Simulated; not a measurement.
Run this with the program through its Python package and show what comes out.

The script, `energy_c4h9fsi.py`:
```python
# -*- coding: utf-8 -*-
"""Single point of C4H9FSi."""

import dft as az
import numpy as np
import pandas as pd

BASIS_SET = "cc-pVDZ"
FUNCTIONAL = "r2scan"
DISPERSION = "d4"

GEOMETRY = """
F    -0.78320    2.41710   -0.96430
Si   -0.47540    1.46380    0.28350
C     1.24450    0.66850    0.06850
C     0.96380   -0.73450   -0.50720
C    -0.31340   -1.27420    0.15890
C    -1.40250   -0.18650    0.05690
H    -0.67410    2.11720    1.60190
H     1.72300    0.58510    1.04990
H     1.88950    1.25300   -0.59340
H     1.81430   -1.40220   -0.33420
H     0.81180   -0.67160   -1.59280
H    -0.10770   -1.50090    1.21330
H    -0.64700   -2.20290   -0.31580
H    -1.86230   -0.20390   -0.93670
H    -2.18130   -0.32810    0.81140
"""


def main():
    system = az.Crystal.molecule()
    for line in GEOMETRY.strip().splitlines():
        symbol, *xyz = line.split()
        system = system.atom(symbol, [float(v) for v in xyz])

    calc = (
        system.calculation()
        .basis(gaussian=BASIS_SET)
        .functional(FUNCTIONAL, dispersion=DISPERSION)
        .forces()
    )
    print(calc.to_yaml())
    trace = []
    result = calc.session().plan().execute(on_event=trace.append)
    summary = result.report
    for event in trace:
        if event["event"] == "mean_field_evaluation" and event["data"]["evaluation"] <= 25:
            print("pass {evaluation:3d}  E = {energy_ev:.6f} eV  gradient {gradient_ev:.1e}".format(**event["data"]))

    for key in ("converged", "free_energy_ev", "reference_energy_ev", "n_frozen", "n_occupied", "n_virtual"):
        print(f"{key:22s} {summary[key]}")

    symbols = [site.symbol for site in system.cartesian_sites]
    forces = np.array(summary["forces_ev_ang"])
    print("largest force", round(float(np.linalg.norm(forces, axis=1).max()), 4), "eV/A, rms", round(float(np.sqrt((forces ** 2).mean())), 4))

    charges = summary["charge_distribution"]
    table = pd.DataFrame({"atom": symbols, "mulliken": charges["mulliken_charges_e"], "lowdin": charges["lowdin_charges_e"]})
    print(table.round(3).to_string())
    print("dipole (e A):", np.round(charges["dipole_moment_e_ang"], 4) + 0.0)


if __name__ == "__main__":
    main()
```

```console
$ python energy_c4h9fsi.py
crystal:
  periodic: [false, false, false]
  atoms:
    - { symbol: F, position_ang: [-0.7832, 2.4171, -0.9643] }
    - { symbol: Si, position_ang: [-0.4754, 1.4638, 0.2835] }
    - { symbol: C, position_ang: [1.2445, 0.6685, 0.0685] }
    - { symbol: C, position_ang: [0.9638, -0.7345, -0.5072] }
    - { symbol: C, position_ang: [-0.3134, -1.2742, 0.1589] }
    - { symbol: C, position_ang: [-1.4025, -0.1865, 0.0569] }
    - { symbol: H, position_ang: [-0.6741, 2.1172, 1.6019] }
    - { symbol: H, position_ang: [1.723, 0.5851, 1.0499] }
    - { symbol: H, position_ang: [1.8895, 1.253, -0.5934] }
    - { symbol: H, position_ang: [1.8143, -1.4022, -0.3342] }
    - { symbol: H, position_ang: [0.8118, -0.6716, -1.5928] }
    - { symbol: H, position_ang: [-0.1077, -1.5009, 1.2133] }
    - { symbol: H, position_ang: [-0.647, -2.2029, -0.3158] }
    - { symbol: H, position_ang: [-1.8623, -0.2039, -0.9367] }
    - { symbol: H, position_ang: [-2.1813, -0.3281, 0.8114] }
basis:
  gaussian:
    orbitals: cc-pVDZ
hamiltonian:
  xc: r2scan
  dispersion: d4
output:
  forces: true

pass   1  E = -14874.681070 eV  gradient 7.1e+01
pass   2  E = -14858.394794 eV  gradient 1.1e+02
pass   3  E = -14886.722731 eV  gradient 8.9e+00
pass   4  E = -14886.917150 eV  gradient 4.1e+00
pass   5  E = -14886.944149 eV  gradient 1.6e+00
pass   6  E = -14886.948610 eV  gradient 3.3e-01
pass   7  E = -14886.948498 eV  gradient 3.3e-01
pass   8  E = -14886.951876 eV  gradient 3.4e-01
pass   9  E = -14886.952108 eV  gradient 1.1e-01
pass  10  E = -14886.952132 eV  gradient 3.2e-02
pass  11  E = -14886.896131 eV  gradient 2.5e-01
pass  12  E = -14886.896276 eV  gradient 4.7e-02
pass  13  E = -14886.896281 eV  gradient 1.5e-02
pass  14  E = -14886.896282 eV  gradient 3.7e-03
pass  15  E = -14886.896282 eV  gradient 1.3e-03
pass  16  E = -14886.896281 eV  gradient 2.5e-03
pass  17  E = -14886.896281 eV  gradient 2.5e-04
pass  18  E = -14886.896281 eV  gradient 1.9e-04
pass  19  E = -14886.896281 eV  gradient 3.3e-05
pass  20  E = -14886.896281 eV  gradient 1.4e-05
pass  21  E = -14886.896281 eV  gradient 1.5e-05
converged              True
free_energy_ev         -14886.984705655383
reference_energy_ev    -14886.896292000485
n_frozen               0
n_occupied             [28, 28]
n_virtual              [105, 105]
largest force 2.7129 eV/A, rms 0.5439
   atom  mulliken  lowdin
0     F    -0.310   0.072
1    Si     0.649   0.090
2     C    -0.219  -0.086
3     C    -0.042  -0.027
4     C    -0.044  -0.027
5     C    -0.218  -0.085
6     H    -0.098  -0.073
7     H     0.044   0.021
8     H     0.042   0.020
9     H     0.023   0.010
10    H     0.033   0.018
11    H     0.027   0.015
12    H     0.025   0.011
13    H     0.050   0.025
14    H     0.039   0.017
dipole (e A): [ 0.0668 -0.2246  0.1765]
```

Reading the output:
- Total energies depend on the basis set; only differences at equal settings carry meaning.
- The geometry is a force-field or estimated start, not a minimum of this method, and the basis set is short of its limit.
- The Löwdin charges here are taken after orthogonalising the functions within each atom; they differ from plain Löwdin charges, and their signs can be unphysical.
- Total less reference energy is the dispersion correction.
- Early passes use coarser integrals and grids, so their energies can't be compared with the last.
- Timing: 12 s on 1 thread of Arm Neoverse V2 (shared host), peak memory 0.32 GiB.
